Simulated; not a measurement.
# Hf4N: a trial structure relaxed, part 4 of 4

The task: take a trial cell of Hf4N to zero force and stress.

DFT PBE, scalar-relativistic, plane waves, PAW. The steps go on from the part before.

## Step 5: Changing settings: hubbard.sites [{species: Hf, l: d, u_eff: 2.0}], hubbard.double_counting fll

input.yaml reads:

```yaml
crystal:
  lattice:
    - [0.0, 4.5570570206, 4.5570570206]
    - [4.5570570206, 0.0, 4.5570570206]
    - [4.5570570206, 4.5570570206, 0.0]
  atoms:
    - { symbol: Hf, position: [0.8825456047, 0.352363186, 0.8825456047] }
    - { symbol: Hf, position: [0.8825456047, 0.8825456047, 0.8825456047] }
    - { symbol: Hf, position: [0.352363186, 0.8825456047, 0.8825456047] }
    - { symbol: Hf, position: [0.8825456047, 0.8825456047, 0.352363186] }
    - { symbol: "N", position: [0.75, 0.75, 0.75] }
basis:
  ecutwfc: 420
kpoints:
  mp_grid: { grid: [8, 8, 8] }
hamiltonian:
  xc: pbe
  hubbard: { sites: [{ species: Hf, l: d, u_eff: 2.0 }], double_counting: fll }
scf:
  occupations: { method: gaussian, width: 0.1 }
output:
  forces: true
  eigenvalues: true
  stress: true
relax:
  adjacent_minimum: "off"
  f_tol: 0.01
  max_steps: 80
  cell: { stress_tol: 0.05 }
```

Run with:

```sh
dft run input.yaml --threads 1 --pin off --max-ram 2560MiB --backend cpu --events-out ev --progress --plain --runs-dir out
```

Output:

```text
Warning: RAYON_NUM_THREADS=1 ignored (pool sized by the plan → 1); use --threads N
Hf: projections on atomic orbitals take those of the free atom [Kr 4d10] 4f14 5s2 5p6 5d2 6s2, of charge +0.00 (hamiltonian.pseudopotentials.projection_atoms); the dataset's partial waves leave at most 4.9e-5 of an orbital's norm unspanned inside its sphere
N: projections on atomic orbitals take those of the free atom [He] 2s2 2p3, of charge +0.00 (hamiltonian.pseudopotentials.projection_atoms); the dataset's partial waves leave at most 9.3e-9 of an orbital's norm unspanned inside its sphere
Engine: dft, x86_64-unknown-linux-gnu
Pseudopotentials: kind: paw
Pseudopotential: Hf, paw, valence charge 26, recommended cutoff 420 eV (normal), Hf.paw
Pseudopotential: N, paw, valence charge 5, recommended cutoff 420 eV (normal), N.paw
Functional definition: PBE
  parameter kappa = 0.804
  parameter beta = 0.06672455060314922
  exchange = pbe_x(kappa = kappa, mu = beta*pi^2/3)
  correlation = pbe_c(beta = beta)
Crystal: 5 atoms, lattice volume = 189.271 Å³
Basis set: ecut = 420 eV, 3695 PW (Γ), exchange–correlation on 90×90×90 points (8 copies of the dense FFT grid, shifted against one another)
Bands: 66, of which v1, the nominal top of the filled ones, is band 55 counted from 1 (54 counted from 0)
Symmetry: 24 space group operations
Space group: F-43m (ITA 216), of the structure as read, at distance tolerance 5.7e-5 Å
k-points: 29 of 512 (time reversal used)
Non-local potential: Hf, projectors of the file, l = 0: 3, l = 1: 2, l = 2: 2, l = 3: 3
Non-local potential: N, projectors of the file, l = 0: 2, l = 1: 2, l = 2: 1
PAW form: soft (Blöchl's): semilocal exchange-correlation on the pseudo side does not see the compensation charge
PAW one-centre angular grid: Hf, 590 points (default); XC on 64 Gauss nodes
PAW one-centre angular grid: N, 110 points (default); XC on 64 Gauss nodes
Initial density: superposition of atomic densities (chi_scale 0.1, normalization cell, long waves of neutral atoms under a Hubbard term (reshape's long-wave potential 0.05 eV rms, cloud 2.46 Å wide))
Initial wavefunctions: pseudopotential atomic-orbital guess
Functional: x = pbe(κ = 0.804, μ = 0.2195149727645171), c = pbe(β = 0.06672455060314922)
SCF iter   1: F=—  HF=-63258.015486 eV  |F-HF|=—  |Δ(HF+E_count)|=         —  Δρ=4.59e-2  dr2=1.19e1  ethr=3.10e-3  ⟨swp⟩=5.0  Hψ=5806  notcnv=0
preconditioner: auto → LDOS  [metal: Δε(μ)=0.002 eV  Ē_g=11.923 eV  σ=0.100 eV  W_gap=0.01  n_scr=58 (ndim 8)  ℏωp=23.7 eV  f_vac=0.281  D(μ)=10.66/eV (n_scr^D=112)  β→1.0]
SCF iter   2: F=—  HF=-63256.335621 eV  |F-HF|=—  |Δ(HF+E_count)|=    1.68e0  Δρ=2.97e-2  dr2=4.35e0  ethr=3.10e-3  ⟨swp⟩=2.7  Hψ=3609  notcnv=0  defer=101
SCF iter   3: F=—  HF=-63255.712403 eV  |F-HF|=—  |Δ(HF+E_count)|=   6.23e-1  Δρ=1.89e-2  dr2=9.94e-1  ethr=3.10e-3  ⟨swp⟩=3.0  Hψ=3257  notcnv=0  defer=101
SCF iter   4: F=—  HF=-63255.610566 eV  |F-HF|=—  |Δ(HF+E_count)|=   1.02e-1  Δρ=1.08e-2  dr2=2.70e-1  ethr=9.12e-4  ⟨swp⟩=2.1  Hψ=3569  notcnv=0  defer=95
SCF iter   5: F=—  HF=-63255.530589 eV  |F-HF|=—  |Δ(HF+E_count)|=   8.00e-2  Δρ=7.34e-3  dr2=1.23e-1  ethr=2.47e-4  ⟨swp⟩=2.0  Hψ=3145  notcnv=0  defer=95
SCF iter   6: F=—  HF=-63255.509451 eV  |F-HF|=—  |Δ(HF+E_count)|=   2.11e-2  Δρ=4.97e-3  dr2=4.73e-2  ethr=1.13e-4  ⟨swp⟩=2.0  Hψ=3035  notcnv=0  defer=95
SCF iter   7: F=—  HF=-63255.511798 eV  |F-HF|=—  |Δ(HF+E_count)|=   2.35e-3  Δρ=2.30e-3  dr2=8.00e-3  ethr=4.34e-5  ⟨swp⟩=2.0  Hψ=2042  notcnv=0  defer=95
SCF iter   8: F=—  HF=-63255.513481 eV  |F-HF|=—  |Δ(HF+E_count)|=   1.68e-3  Δρ=1.16e-3  dr2=3.58e-3  ethr=7.34e-6  ⟨swp⟩=2.1  Hψ=3181  notcnv=0  defer=95
SCF iter   9: F=—  HF=-63255.513274 eV  |F-HF|=—  |Δ(HF+E_count)|=   2.07e-4  Δρ=4.43e-4  dr2=4.83e-4  ethr=3.28e-6  ⟨swp⟩=2.0  Hψ=2023  notcnv=0  defer=95
SCF iter  10: F=—  HF=-63255.513209 eV  |F-HF|=—  |Δ(HF+E_count)|=   6.48e-5  Δρ=1.42e-4  dr2=2.36e-5  ethr=4.43e-7  ⟨swp⟩=3.0  Hψ=3638  notcnv=0  defer=95
SCF iter  11: F=—  HF=-63255.513332 eV  |F-HF|=—  |Δ(HF+E_count)|=   1.23e-4  Δρ=7.30e-5  dr2=6.61e-6  ethr=2.17e-8  ⟨swp⟩=3.0  Hψ=3746  notcnv=0  defer=91
SCF iter  12: F=—  HF=-63255.513335 eV  |F-HF|=—  |Δ(HF+E_count)|=   3.64e-6  Δρ=3.11e-5  dr2=2.06e-6  ethr=6.06e-9  ⟨swp⟩=2.0  Hψ=2953  notcnv=0  defer=91
SCF iter  13: F=—  HF=-63255.513336 eV  |F-HF|=—  |Δ(HF+E_count)|=   2.80e-7  Δρ=1.58e-5  dr2=4.94e-7  ethr=1.89e-9  ⟨swp⟩=3.0  Hψ=3514  notcnv=0  defer=91
SCF iter  14: F=—  HF=-63255.513336 eV  |F-HF|=—  |Δ(HF+E_count)|=   1.60e-8  Δρ=7.84e-6  dr2=6.02e-8  ethr=9.17e-11  ⟨swp⟩=9.9  Hψ=9714  notcnv=0
SCF iter  15: F=-63255.513336 eV  HF=-63255.513336 eV  |F-HF|=1.67e-8  |Δ(HF+E_count)|=   3.87e-9  Δρ=3.75e-6  dr2=1.52e-8  ethr=5.52e-11  ⟨swp⟩=4.8  Hψ=7011  notcnv=0
SCF 1 converged in 15 iterations: F = -63255.513336 eV  dr2 = 1.52e-8
relax step   1: F+E_penalty+E_count = -63255.51333566 eV  Δ(F+E_penalty+E_count) = +0.000e0 eV  max|allowed force component| = 2.407e-1 eV/Å  Δτ_max = 0.0000 Å  P = +1.851 GPa  Ω = 189.271 Å³  (15 SCF iters, dr2 threshold 1.00e-7 eV, accepted)
[... 18 lines left out ...]
relax step   2: F+E_penalty+E_count = -63255.12930056 eV  Δ(F+E_penalty+E_count) = +3.840e-1 eV  max|allowed force component| = 6.472e-1 eV/Å  Δτ_max = 0.1111 Å  P = -2.571 GPa  Ω = 218.334 Å³  energy of the carried Pulay correction = -1.297e-2 eV  (11 SCF iters, dr2 threshold 5.00e-7 eV, rejected (line search))
[... 23 lines left out ...]
relax step   3: F+E_penalty+E_count = -63255.56388403 eV  Δ(F+E_penalty+E_count) = -5.055e-2 eV  max|allowed force component| = 1.102e-1 eV/Å  Δτ_max = 0.0334 Å  P = -0.395 GPa  Ω = 199.470 Å³  energy of the carried Pulay correction = -4.770e-3 eV  (18 SCF iters, accepted)
[... 13 lines left out ...]
relax step   4: F+E_penalty+E_count = -63255.57178837 eV  Δ(F+E_penalty+E_count) = -7.904e-3 eV  max|allowed force component| = 1.214e-2 eV/Å  Δτ_max = 0.0115 Å  P = -0.035 GPa  Ω = 197.318 Å³  energy of the carried Pulay correction = -3.784e-3 eV  (9 SCF iters, dr2 threshold 5.00e-7 eV, accepted)
[... 12 lines left out ...]
relax step   5: F+E_penalty+E_count = -63255.57188517 eV  Δ(F+E_penalty+E_count) = -9.680e-5 eV  max|allowed force component| = 4.602e-4 eV/Å  Δτ_max = 0.0009 Å  P = -0.001 GPa  Ω = 197.216 Å³  energy of the carried Pulay correction = -3.738e-3 eV  (8 SCF iters, dr2 threshold 9.21e-9 eV, accepted)
[... 14 lines left out ...]
relax step   6: F+E_penalty+E_count = -63255.57621513 eV  Δ(F+E_penalty+E_count) = -4.330e-3 eV  max|allowed force component| = 2.192e-4 eV/Å  Δτ_max = 0.0000 Å  P = +0.024 GPa  Ω = 197.216 Å³  stress off target by 2.43e-2 GPa  SCF on the basis re-selected at this cell (its energy is not comparable with the rows above)  (10 SCF iters)
basis re-selected at this cell: Δ(F+E_penalty+E_count) = -4.330e-3 eV, ΔP = +0.025 GPa vs the last step (what re-selecting the basis moved, of the pressure what is left beyond the Pulay correction that the steps carried, after the strain that the cell walked since its last selection, with what the two solves' SCF thresholds leave and, on support functions, any second-order correction that the steps lacked; it is no measure of the basis error at this ecutwfc). This SCF's stress stands 2.43e-2 GPa from its target on what of the cell is left free (relax.cell.stress_tol is 5.00e-2 GPa) and its largest allowed force component is 2.19e-4 eV/Å (relax.f_tol is 1.00e-2 eV/Å): within both
SCF converged after 10 iterations
Free energy (F): -63255.576215 eV
Harris-Foulkes:  -63255.576215 eV  (|F-HF|=2.18e-11)
Internal energy: -63255.507251 eV  (E = F + TS)
E sigma→0 (E₀):  -63255.541733 eV
Entropy (-TS):   -0.068964 eV (-13.793 meV/atom)
Fermi energy:    8.020630 eV
--- Per-component energies (eV) ---
  E_band       = -1202.531525
  E_kinetic    = 1811.783521
  E_local      = -33209.527416  (includes V_loc(G=0)·N_el)
  E_nonlocal   = -4930.651686
  E_hartree    = 15290.107330
  E_xc         = -1250.370648
  E_vxc        = -1126.931664  (∫ρ·V_xc dr)
  E_hubbard    = 6.841606  (on-site DFT+U / exact-exchange correction)
  E_vhub       = 3.568143  (the Hubbard potential's part of the band-sum identity)
  E_paw        = -27837.881805  (= ΣΔE_a)
  E_vpaw       = 5669.012279  (= ΣTr[D̂ρ^β])
  E_aug_tail   = 0.000090  (compensation charges beyond the density's cutoff)
  E_ewald      = -13135.808243
  E_smearing   = -0.068964  (= −TS)
  E_closure    = -0.000000  (closes the sum)
  Σ components = -63255.576215   (vs F -63255.576215, Δ=0.00e0)
--- Forces (eV/Å), atoms counted from 1 ---
  atom   1  Hf     0.00021918    -0.00021918     0.00021918
  atom   2  Hf    -0.00021918    -0.00021918    -0.00021918
  atom   3  Hf    -0.00021918     0.00021918     0.00021918
  atom   4  Hf     0.00021918     0.00021918    -0.00021918
  atom   5  N     -0.00000000     0.00000000     0.00000000
  max |Σ_I F_I| component: 8.09e-17 eV/Å
--- Stress (GPa, compression-positive) ---
        0.024322       0.000000       0.000000
        0.000000       0.024322      -0.000000
        0.000000       0.000000       0.024322
  P = ⅓ Tr σ = 0.0243 GPa (0.243 kbar)
--- Band table (eV; the first three rows and the last of 29) ---
  k-point 0: bands = ["-55.1324", "-55.0966", "-55.0966", "-55.0966", "-23.9580", "-23.9580", "-23.9580", "-23.9556", "-23.9345", "-23.9345", "-23.7570", "-23.7570", "-23.7570", "-23.3396", "-23.3396", "-23.3396", "-7.2693", "-5.2253", "-5.2201", "-5.2201", "-5.2201", "-5.2165", "-5.2165", "-5.2165", "-5.2105", "-5.0673", "-5.0673", "-5.0673", "-5.0559", "-5.0559", "-5.0383", "-5.0383", "-5.0383", "-4.9785", "-4.9785", "-4.9785", "-4.9614", "-4.9614", "-4.9247", "-4.9247", "-4.9247", "-4.9190", "-4.9190", "-4.9190", "-4.8152", "2.6632", "2.6632", "2.6632", "3.8669", "7.1136", "7.3869", "7.3869", "7.3869", "7.5729", "7.5729", "8.2012", "8.2012", "8.2012", "10.0269", "10.0269", "10.0269", "10.9118", "10.9118", "11.1560", "11.1560", "11.1560"]
[... 3 lines left out ...]
Occupation matrices written to <dir>
--- Relaxed structure (5 steps of the walk, 4 accepted, 1 SCFs on fresh bases) ---
  F+E_penalty+E_count = -63255.57621513 eV   max|allowed force component| = 2.192e-4 eV/Å   (the final SCF, on the basis selected at the relaxed cell)
  cell:  # Å, volume = 197.2164 Å³
    - [5.053301330439831e-34, 4.619954222707346, 4.619954222707346]
    - [4.619954222707346, -2.498837628206394e-33, 4.619954222707346]
    - [4.619954222707346, 4.619954222707346, -9.702245589566444e-34]
  atoms:
    - { symbol: Hf, position: [0.8811034955940705, 0.35668951321778775, 0.8811034955940704] }
    - { symbol: Hf, position: [0.8811034955940705, 0.8811034955940705, 0.8811034955940705] }
    - { symbol: Hf, position: [0.35668951321778775, 0.8811034955940705, 0.8811034955940704] }
    - { symbol: Hf, position: [0.8811034955940705, 0.8811034955940705, 0.35668951321778775] }
    - { symbol: N, position: [0.75, 0.75, 0.75] }
```

It took 3.2 min on 1 thread of Intel Xeon Platinum 8488C (Sapphire Rapids), shared host; peak memory 0.83 GiB.

```tsv
run	ending	energy change	pressure (GPa)	gap (eV)	force (eV/Å)	cycles	time
step 4	converged	0	0.0	0.00	0.00	-	95 s
variant	converged	+1.46 eV/atom (U changed: no physical gain or loss)	0.0	0.00	0.00	-	3.2 min
```

Changing the Hubbard U moves the energy by +1.46 eV/atom, and the final volume goes from 189.35 to 197.22 Å³. The U term adds an energy of its own, so the shift says nothing about which run is better.

## Step 6: Summary of results

What follows sums up all 4 parts. Changes of volume or cell count from the first structure of part 1.

| quantity | value |
| --- | --- |
| symmetry at the end (tolerance 0.05 Å) | space group F-43m (No. 216) |
| conventional cell | a = 9.115 Å, b = 9.115 Å, c = 9.115 Å, α = 90.00°, β = 90.00°, γ = 90.00° |
| volume | 37.87 Å³/atom |
| energy over the elements (uncorrected; H, N, O, F and Cl as molecules) | +1.32 eV/atom |
| gap on the mesh | none (metal) |

What this shows: The space group F-43m (No. 216) is kept, and the volume per atom grows by 109.8 % from the first guess. With a positive formation energy it can't be a ground state. No finished test with a distortion of lower symmetry is shown, so the end may be a saddle point. Spin-orbit coupling is left out for Hf. The final runs have no spin polarisation, so no magnetic state was tried and one may lie lower.
